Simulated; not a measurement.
# Ru2N3: structure types compared, part 4 of 4

Which of 2 starting structures gives the lowest energy for Ru2N3? Each is relaxed alike.

DFT PBE, scalar-relativistic, plane waves, PAW. The steps go on from the part before.

### 8 Relaxing cell and atoms (candidate B)

input.yaml

```yaml
crystal:
  lattice:
    - [4.7628937909, 0.0, 0.0]
    - [0.0, 4.7628937909, 0.0]
    - [0.0, 0.0, 4.7628937909]
  atoms:
    - { symbol: Ru, position: [0.25, 0.25, 0.25] }
    - { symbol: Ru, position: [0.25, 0.75, 0.75] }
    - { symbol: Ru, position: [0.75, 0.75, 0.25] }
    - { symbol: Ru, position: [0.75, 0.25, 0.75] }
    - { symbol: "N", position: [0.0, 0.5, 0.5] }
    - { symbol: "N", position: [0.0, 0.5, 0.0] }
    - { symbol: "N", position: [0.5, 0.0, 0.5] }
    - { symbol: "N", position: [0.0, 0.0, 0.5] }
    - { symbol: "N", position: [0.5, 0.0, 0.0] }
    - { symbol: "N", position: [0.5, 0.5, 0.0] }
basis:
  ecutwfc: 420
kpoints:
  mp_grid: { grid: [8, 8, 8] }
hamiltonian:
  xc: pbe
scf:
  occupations: { method: gaussian, width: 0.1 }
output:
  forces: true
  stress: true
  eigenvalues: true
relax:
  adjacent_minimum: "off"
  f_tol: 0.01
  max_steps: 80
  cell: { stress_tol: 0.05 }
```

Run with:

```sh
dft run input.yaml --threads 1 --pin off --max-ram 2560MiB --backend cpu --events-out ev --progress --plain --runs-dir out
```

Log:

```text
Warning: RAYON_NUM_THREADS=1 ignored (pool sized by the plan → 1); use --threads N
Engine: dft, x86_64-unknown-linux-gnu
Pseudopotentials: kind: paw
Pseudopotential: Ru, paw, valence charge 16, recommended cutoff 420 eV (normal), Ru.paw
Pseudopotential: N, paw, valence charge 5, recommended cutoff 420 eV (normal), N.paw
Functional definition: PBE
  parameter kappa = 0.804
  parameter beta = 0.06672455060314922
  exchange = pbe_x(kappa = kappa, mu = beta*pi^2/3)
  correlation = pbe_c(beta = beta)
Crystal: 10 atoms, lattice volume = 108.047 Å³
Basis set: ecut = 420 eV, 2103 PW (Γ), exchange–correlation on 64×64×64 points (8 copies of the dense FFT grid, shifted against one another)
Bands: 57, of which v1, the nominal top of the filled ones, is band 47 counted from 1 (46 counted from 0)
Symmetry: 48 space group operations
Space group: Pn-3m (ITA 224), of the structure as read, at distance tolerance 4.8e-5 Å
k-points: 35 of 512
Non-local potential: Ru, projectors of the file, l = 0: 3, l = 1: 2, l = 2: 2, l = 3: 1
Non-local potential: N, projectors of the file, l = 0: 2, l = 1: 2, l = 2: 1
PAW form: soft (Blöchl's): semilocal exchange-correlation on the pseudo side does not see the compensation charge
PAW one-centre angular grid: Ru, 590 points (default); XC on 64 Gauss nodes
PAW one-centre angular grid: N, 110 points (default); XC on 64 Gauss nodes
Initial density: superposition of atomic densities (neutral atoms: chi_scale 0, normalization atom), corrected by the library's trained network
Initial wavefunctions: pseudopotential atomic-orbital guess
Functional: x = pbe(κ = 0.804, μ = 0.2195149727645171), c = pbe(β = 0.06672455060314922)
SCF iter   1: F=—  HF=-25808.816796 eV  |F-HF|=—  |Δ(HF+E_count)|=         —  Δρ=9.63e-3  dr2=1.30e-1  ethr=1.77e-3  ⟨swp⟩=5.5  Hψ=6835  notcnv=0  defer=2
preconditioner: auto → LDOS  [metal: Δε(μ)=0.015 eV  Ē_g=7.645 eV  σ=0.100 eV  W_gap=0.08  n_scr=32 (ndim 8)  ℏωp=28.1 eV  f_vac=0.012  D(μ)=12.50/eV (n_scr^D=178)  β→1.0]
SCF iter   2: F=—  HF=-25808.795170 eV  |F-HF|=—  |Δ(HF+E_count)|=   2.16e-2  Δρ=9.94e-3  dr2=6.47e-2  ethr=1.38e-4  ⟨swp⟩=2.0  Hψ=3816  notcnv=0  defer=81
SCF iter   3: F=—  HF=-25808.784366 eV  |F-HF|=—  |Δ(HF+E_count)|=   1.08e-2  Δρ=1.63e-3  dr2=3.52e-3  ethr=6.89e-5  ⟨swp⟩=2.0  Hψ=2801  notcnv=0  defer=81
SCF iter   4: F=—  HF=-25808.784097 eV  |F-HF|=—  |Δ(HF+E_count)|=   2.69e-4  Δρ=3.91e-4  dr2=1.34e-4  ethr=3.75e-6  ⟨swp⟩=2.2  Hψ=2725  notcnv=0  defer=81
SCF iter   5: F=—  HF=-25808.784133 eV  |F-HF|=—  |Δ(HF+E_count)|=   3.64e-5  Δρ=6.47e-5  dr2=3.07e-6  ethr=1.42e-7  ⟨swp⟩=2.1  Hψ=2953  notcnv=0  defer=81
SCF iter   6: F=—  HF=-25808.783612 eV  |F-HF|=—  |Δ(HF+E_count)|=   5.21e-4  Δρ=3.54e-5  dr2=1.55e-6  ethr=3.27e-9  ⟨swp⟩=2.1  Hψ=3609  notcnv=0  defer=75
SCF iter   7: F=—  HF=-25808.783612 eV  |F-HF|=—  |Δ(HF+E_count)|=   2.41e-8  Δρ=1.30e-5  dr2=1.76e-7  ethr=1.65e-9  ⟨swp⟩=2.2  Hψ=2700  notcnv=0  defer=75
SCF iter   8: F=-25808.783612 eV  HF=-25808.783612 eV  |F-HF|=2.68e-9  |Δ(HF+E_count)|=  5.42e-10  Δρ=2.13e-6  dr2=4.46e-9  ethr=1.06e-10  ⟨swp⟩=8.7  Hψ=7085  notcnv=0
SCF 1 converged in 8 iterations: F = -25808.783612 eV  dr2 = 4.46e-9
relax step   1: F+E_penalty+E_count = -25808.78361181 eV  Δ(F+E_penalty+E_count) = +0.000e0 eV  max|allowed force component| = 7.401e-17 eV/Å  Δτ_max = 0.0000 Å  P = -2.425 GPa  Ω = 108.047 Å³  (8 SCF iters, dr2 threshold 1.00e-7 eV, accepted)
Crystal: 10 atoms, lattice volume = 107.160 Å³
Initial density: handed on by an earlier stage of this run
Initial wavefunctions: those handed on with the density
iter 1 solved again at ethr=1.93e-5 eV; its pass at ethr=3.10e-3 eV (dr2=1.81e-2 eV) is discarded
SCF iter   1: F=—  HF=-25808.796636 eV  |F-HF|=—  |Δ(HF+E_count)|=         —  Δρ=3.50e-3  dr2=1.64e-2  ethr=1.93e-5  ⟨swp⟩=2.0  Hψ=7355  notcnv=0
preconditioner: auto → LDOS  [metal: Δε(μ)=0.015 eV  Ē_g=7.713 eV  σ=0.100 eV  W_gap=0.09  n_scr=32 (ndim 8)  ℏωp=28.2 eV  f_vac=0.011  D(μ)=12.81/eV (n_scr^D=178)  β→1.0]
SCF iter   2: F=—  HF=-25808.794658 eV  |F-HF|=—  |Δ(HF+E_count)|=   1.98e-3  Δρ=9.68e-4  dr2=9.03e-4  ethr=1.74e-5  ⟨swp⟩=1.5  Hψ=2090  notcnv=0
SCF iter   3: F=—  HF=-25808.794194 eV  |F-HF|=—  |Δ(HF+E_count)|=   4.64e-4  Δρ=5.28e-4  dr2=2.37e-4  ethr=9.60e-7  ⟨swp⟩=2.3  Hψ=2615  notcnv=0
SCF iter   4: F=—  HF=-25808.794149 eV  |F-HF|=—  |Δ(HF+E_count)|=   4.49e-5  Δρ=9.91e-5  dr2=5.74e-6  ethr=2.52e-7  ⟨swp⟩=2.1  Hψ=2892  notcnv=0
SCF iter   5: F=-25808.794149 eV  HF=-25808.794149 eV  |F-HF|=2.33e-8  |Δ(HF+E_count)|=   4.24e-7  Δρ=8.53e-6  dr2=3.33e-8  ethr=1.06e-9  ⟨swp⟩=5.4  Hψ=7907  notcnv=0
SCF 2 converged in 5 iterations: F = -25808.794149 eV  dr2 = 3.33e-8
relax step   2: F+E_penalty+E_count = -25808.79414867 eV  Δ(F+E_penalty+E_count) = -1.054e-2 eV  max|allowed force component| = 1.138e-16 eV/Å  Δτ_max = 0.0000 Å  P = -0.267 GPa  Ω = 107.160 Å³  energy of the carried Pulay correction = +3.043e-3 eV  (5 SCF iters, dr2 threshold 1.00e-6 eV, accepted)
Crystal: 10 atoms, lattice volume = 107.052 Å³
iter 1 solved again at ethr=2.92e-7 eV; its pass at ethr=3.10e-3 eV (dr2=2.75e-4 eV) is discarded
SCF iter   1: F=—  HF=-25808.795072 eV  |F-HF|=—  |Δ(HF+E_count)|=         —  Δρ=4.35e-4  dr2=2.52e-4  ethr=2.92e-7  ⟨swp⟩=2.0  Hψ=7060  notcnv=0
preconditioner: auto → LDOS  [metal: Δε(μ)=0.011 eV  Ē_g=7.717 eV  σ=0.100 eV  W_gap=0.06  n_scr=32 (ndim 8)  ℏωp=28.3 eV  f_vac=0.011  D(μ)=12.79/eV (n_scr^D=178)  β→1.0]
SCF iter   2: F=—  HF=-25808.795044 eV  |F-HF|=—  |Δ(HF+E_count)|=   2.76e-5  Δρ=1.20e-4  dr2=1.40e-5  ethr=2.68e-7  ⟨swp⟩=1.5  Hψ=2078  notcnv=0
SCF iter   3: F=—  HF=-25808.794613 eV  |F-HF|=—  |Δ(HF+E_count)|=   4.31e-4  Δρ=6.02e-5  dr2=3.12e-6  ethr=1.49e-8  ⟨swp⟩=2.6  Hψ=2794  notcnv=0
SCF iter   4: F=-25808.794612 eV  HF=-25808.794613 eV  |F-HF|=5.20e-8  |Δ(HF+E_count)|=   5.74e-7  Δρ=1.30e-5  dr2=9.74e-8  ethr=1.90e-10  ⟨swp⟩=3.1  Hψ=8305  notcnv=0
SCF 3 converged in 4 iterations: F = -25808.794612 eV  dr2 = 9.74e-8
relax step   3: F+E_penalty+E_count = -25808.79461248 eV  Δ(F+E_penalty+E_count) = -4.638e-4 eV  max|allowed force component| = 8.974e-17 eV/Å  Δτ_max = 0.0000 Å  P = +0.004 GPa  Ω = 107.052 Å³  energy of the carried Pulay correction = +3.417e-3 eV  (4 SCF iters, dr2 threshold 1.78e-7 eV, accepted)
Initial wavefunctions: pseudopotential atomic-orbital guess (no wavefunctions were taken with the density)
iter 1 solved again at ethr=2.15e-7 eV; its pass at ethr=3.10e-3 eV (dr2=2.02e-4 eV) is discarded
SCF iter   1: F=—  HF=-25808.791821 eV  |F-HF|=—  |Δ(HF+E_count)|=         —  Δρ=5.87e-5  dr2=7.33e-7  ethr=2.15e-7  ⟨swp⟩=3.5  Hψ=11889  notcnv=0
preconditioner: auto → LDOS  [metal: Δε(μ)=0.010 eV  Ē_g=7.717 eV  σ=0.100 eV  W_gap=0.06  n_scr=32 (ndim 8)  ℏωp=28.3 eV  f_vac=0.011  D(μ)=12.79/eV (n_scr^D=178)  β→1.0]
SCF iter   2: F=—  HF=-25808.791394 eV  |F-HF|=—  |Δ(HF+E_count)|=   4.28e-4  Δρ=1.85e-5  dr2=3.15e-7  ethr=7.80e-10  ⟨swp⟩=2.0  Hψ=3635  notcnv=0
SCF iter   3: F=—  HF=-25808.791394 eV  |F-HF|=—  |Δ(HF+E_count)|=   4.41e-8  Δρ=5.78e-6  dr2=2.52e-8  ethr=3.35e-10  ⟨swp⟩=2.1  Hψ=2890  notcnv=0
SCF iter   4: F=—  HF=-25808.791394 eV  |F-HF|=—  |Δ(HF+E_count)|=   2.54e-9  Δρ=3.30e-6  dr2=1.04e-8  ethr=2.68e-11  ⟨swp⟩=2.3  Hψ=3268  notcnv=0
SCF iter   5: F=—  HF=-25808.791394 eV  |F-HF|=—  |Δ(HF+E_count)|=   1.27e-9  Δρ=4.94e-7  dr2=2.19e-10  ethr=1.10e-11  ⟨swp⟩=2.1  Hψ=2365  notcnv=0
SCF iter   6: F=-25808.791394 eV  HF=-25808.791394 eV  |F-HF|=3.64e-12  |Δ(HF+E_count)|=  7.28e-12  Δρ=5.64e-8  dr2=1.23e-12  ethr=1.00e-12  ⟨swp⟩=4.0  Hψ=6510  notcnv=0
SCF 4 converged in 6 iterations: F = -25808.791394 eV  dr2 = 1.23e-12
relax step   4: F+E_penalty+E_count = -25808.79139372 eV  Δ(F+E_penalty+E_count) = +3.219e-3 eV  max|allowed force component| = 8.940e-17 eV/Å  Δτ_max = 0.0000 Å  P = -0.037 GPa  Ω = 107.052 Å³  stress off target by 3.69e-2 GPa  SCF on the basis re-selected at this cell (its energy is not comparable with the rows above)  (6 SCF iters)
basis re-selected at this cell: Δ(F+E_penalty+E_count) = +3.219e-3 eV, ΔP = -0.041 GPa vs the last step (what re-selecting the basis moved, of the pressure what is left beyond the Pulay correction that the steps carried, after the strain that the cell walked since its last selection, with what the two solves' SCF thresholds leave and, on support functions, any second-order correction that the steps lacked; it is no measure of the basis error at this ecutwfc). This SCF's stress stands 3.69e-2 GPa from its target on what of the cell is left free (relax.cell.stress_tol is 5.00e-2 GPa) and its largest allowed force component is 8.94e-17 eV/Å (relax.f_tol is 1.00e-2 eV/Å): within both
SCF converged after 6 iterations
Free energy (F): -25808.791394 eV
Harris-Foulkes:  -25808.791394 eV  (|F-HF|=3.64e-12)
Internal energy: -25808.727451 eV  (E = F + TS)
E sigma→0 (E₀):  -25808.759422 eV
Entropy (-TS):   -0.063943 eV (-6.394 meV/atom)
Fermi energy:    15.122910 eV
--- Per-component energies (eV) ---
  E_band       = -554.645045
  E_kinetic    = 2816.606135
  E_local      = -7654.351957  (includes V_loc(G=0)·N_el)
  E_nonlocal   = 1652.667103
  E_hartree    = 2513.463016
  E_xc         = -1112.062692
  E_vxc        = -1401.178839  (∫ρ·V_xc dr)
  E_paw        = -14602.369996  (= ΣΔE_a)
  E_vpaw       = -995.313574  (= ΣTr[D̂ρ^β])
  E_aug_tail   = 0.000111  (compensation charges beyond the density's cutoff)
  E_ewald      = -9422.679171
  E_smearing   = -0.063943  (= −TS)
  E_closure    = -0.000000  (closes the sum)
  Σ components = -25808.791394   (vs F -25808.791394, Δ=0.00e0)
--- Forces (eV/Å), atoms counted from 1 ---
  atom   1  Ru     0.00000000     0.00000000     0.00000000
  atom   2  Ru     0.00000000     0.00000000     0.00000000
  atom   3  Ru     0.00000000    -0.00000000     0.00000000
  atom   4  Ru     0.00000000     0.00000000     0.00000000
  atom   5  N     -0.00000000     0.00000000     0.00000000
  atom   6  N      0.00000000     0.00000000     0.00000000
  atom   7  N     -0.00000000    -0.00000000    -0.00000000
  atom   8  N      0.00000000     0.00000000    -0.00000000
  atom   9  N      0.00000000    -0.00000000     0.00000000
  atom  10  N     -0.00000000    -0.00000000     0.00000000
  max |Σ_I F_I| component: 3.59e-17 eV/Å
--- Stress (GPa, compression-positive) ---
       -0.036932       0.000000      -0.000000
        0.000000      -0.036932       0.000000
       -0.000000       0.000000      -0.036932
  P = ⅓ Tr σ = -0.0369 GPa (-0.369 kbar)
--- Band table (eV; the first three rows and the last of 35) ---
  k-point 0: bands = ["-58.0721", "-58.0582", "-58.0582", "-58.0582", "-28.2297", "-28.2297", "-28.1324", "-28.1324", "-28.1324", "-28.0962", "-28.0962", "-28.0962", "-28.0172", "-27.9376", "-27.9376", "-27.9376", "-1.9810", "0.5449", "0.5449", "0.6661", "0.6661", "2.8419", "6.8742", "6.8742", "6.8742", "8.7608", "8.7608", "8.7608", "10.3316", "10.3316", "10.3316", "11.3154", "11.6317", "11.6317", "11.6317", "12.4104", "12.4104", "12.4104", "13.5038", "13.5038", "13.6502", "13.6502", "13.6502", "14.3488", "14.3488", "14.3488", "15.8130", "15.8130", "15.8130", "15.9491", "15.9491", "15.9491", "17.5276", "17.5276", "18.5605", "19.6960", "19.6960"]
  k-point 1: bands = ["-58.0716", "-58.0587", "-58.0582", "-58.0582", "-28.2260", "-28.2246", "-28.1361", "-28.1313", "-28.1313", "-28.1012", "-28.0969", "-28.0969", "-28.0143", "-27.9409", "-27.9380", "-27.9380", "-1.9040", "0.4237", "0.5473", "0.6590", "0.7170", "2.6661", "6.9600", "6.9600", "7.1834", "8.8041", "8.8041", "8.8741", "10.0386", "10.0386", "10.3994", "11.2427", "11.4994", "11.4994", "11.6031", "12.3198", "12.5649", "12.5649", "13.4042", "13.5333", "13.6427", "13.7938", "13.7938", "14.3136", "14.4500", "14.4500", "15.5642", "15.6944", "15.8005", "15.8005", "15.9658", "15.9658", "17.5532", "17.8082", "18.9767", "19.5241", "19.6746"]
  k-point 2: bands = ["-58.0701", "-58.0602", "-58.0582", "-58.0582", "-28.2155", "-28.2101", "-28.1467", "-28.1285", "-28.1285", "-28.1156", "-28.0990", "-28.0990", "-28.0061", "-27.9499", "-27.9389", "-27.9389", "-1.6786", "0.0911", "0.5550", "0.6399", "0.8676", "2.2708", "7.2112", "7.2112", "7.9577", "8.9181", "8.9181", "9.1979", "9.4565", "9.4565", "10.5846", "10.9842", "11.0834", "11.0834", "11.5119", "12.0440", "12.9075", "12.9075", "13.1042", "13.5767", "13.6184", "14.1135", "14.1135", "14.2148", "14.7075", "14.7075", "15.2418", "15.2833", "15.7701", "15.7701", "15.9844", "15.9844", "17.6425", "18.3371", "19.0949", "19.5996", "19.5996"]
  k-point 34: bands = ["-58.0620", "-58.0620", "-58.0620", "-58.0607", "-28.2200", "-28.2200", "-28.2200", "-28.0993", "-28.0993", "-28.0993", "-28.0979", "-28.0979", "-28.0176", "-27.9362", "-27.9362", "-27.9362", "-0.4008", "-0.4008", "-0.4008", "0.9902", "0.9902", "0.9902", "8.4960", "8.4960", "8.4960", "8.7142", "8.7142", "9.2823", "10.0547", "10.0547", "10.0547", "10.0740", "12.5689", "12.5689", "12.5689", "12.9392", "12.9392", "12.9392", "13.0956", "13.1386", "13.1386", "13.8482", "13.8482", "13.8482", "13.8530", "13.8530", "13.9392", "13.9392", "13.9392", "15.3026", "15.3026", "15.3026", "17.7614", "17.7614", "17.7614", "20.4786", "20.4786"]
--- Relaxed structure (3 steps of the walk, 3 accepted, 1 SCFs on fresh bases) ---
  F+E_penalty+E_count = -25808.79139372 eV   max|allowed force component| = 8.940e-17 eV/Å   (the final SCF, on the basis selected at the relaxed cell)
  cell:  # Å, volume = 107.0516 Å³
    - [4.748223153506648, -1.6851887013388314e-34, -4.81482486096809e-35]
    - [-4.012354050806741e-35, 4.748223153506648, 1.283953296258157e-34]
    - [-4.81482486096809e-35, 1.283953296258157e-34, 4.748223153506648]
  atoms:
    - { symbol: Ru, position: [0.24999999999999997, 0.24999999999999997, 0.24999999999999997] }
    - { symbol: Ru, position: [0.24999999999999997, 0.75, 0.75] }
    - { symbol: Ru, position: [0.75, 0.75, 0.24999999999999997] }
    - { symbol: Ru, position: [0.75, 0.24999999999999997, 0.75] }
    - { symbol: N, position: [-1.4347455124522e-36, 0.49999999999999994, 0.49999999999999994] }
    - { symbol: N, position: [1.4150013081524007e-35, 0.49999999999999994, -2.6958572015912367e-35] }
    - { symbol: N, position: [0.49999999999999994, -9.852357945600668e-36, 0.49999999999999994] }
    - { symbol: N, position: [-1.4347455124522013e-36, 3.6480708144598876e-35, 0.49999999999999994] }
    - { symbol: N, position: [0.49999999999999994, -1.6591713013266053e-35, 2.6956268525410735e-35] }
    - { symbol: N, position: [0.49999999999999994, 0.49999999999999994, 2.0945310061372147e-37] }
```

It took 43 s on 1 thread of Intel Xeon Platinum 8375C at 2.90GHz (Ice Lake), shared host; peak memory 0.51 GiB.

Step by step:

```csv
step,energy from step 1 (eV/cell),largest force component (eV/Å),pressure (GPa),volume (Å³)
1,0.0000,0.0000,-2.43,108.05
2,-0.0105,0.0000,-0.27,107.16
3,-0.0110,0.0000,0.00,107.05
4,-0.0078,0.0000,-0.04,107.05
```

Step 1 is the start. Step 4 repeats the geometry before it on a plane-wave basis chosen anew for that cell, so its energy need not be comparable with the rows above.

|  | before | after | change |
| --- | --- | --- | --- |
| a (Å) | 4.763 | 4.748 | -0.3 % |
| b (Å) | 4.763 | 4.748 | -0.3 % |
| c (Å) | 4.763 | 4.748 | -0.3 % |
| volume (Å³/atom) | 10.80 | 10.71 | -0.9 % |
| shortest distance (Å) | 2.062 | 2.056 | -0.3 % |
| space group (0.01 Å) | Pn-3m | Pn-3m | same |

Forces and stress were held to the start's 48 operations: a distortion of lower symmetry was not tested.

### 9 Ranking

The summary covers parts 1 to 4.

Formation energies count from the elements, computed with the same settings in runs not shown here.

| candidate | start | space group at the end | atoms | volume (Å³/atom) | energy above the lowest (meV/atom) | gap on the mesh (eV) | formation energy (eV/atom) |
| --- | --- | --- | --- | --- | --- | --- | --- |
| A | A-type sesquioxide type (P-3m1, No. 164) | P-3m1 | 5 | 9.79 | 0.0 | 0.00 | +0.896 |
| B | Mg3P2 type (Pn-3m, No. 224) | Pn-3m | 10 | 10.71 | 112.4 | 0.00 | +1.008 |

**Reading.** The lowest is A, in P-3m1; B follows 112 meV/atom higher. The ranking holds among these candidates alone. The lowest formation energy here, +0.90 eV/atom, is positive, so the elements lie lower than the structures tried; another structure of the compound can lie lower. A spin-polarised run here lost its starting moments, which speaks against magnetism, though one start doesn't rule it out.
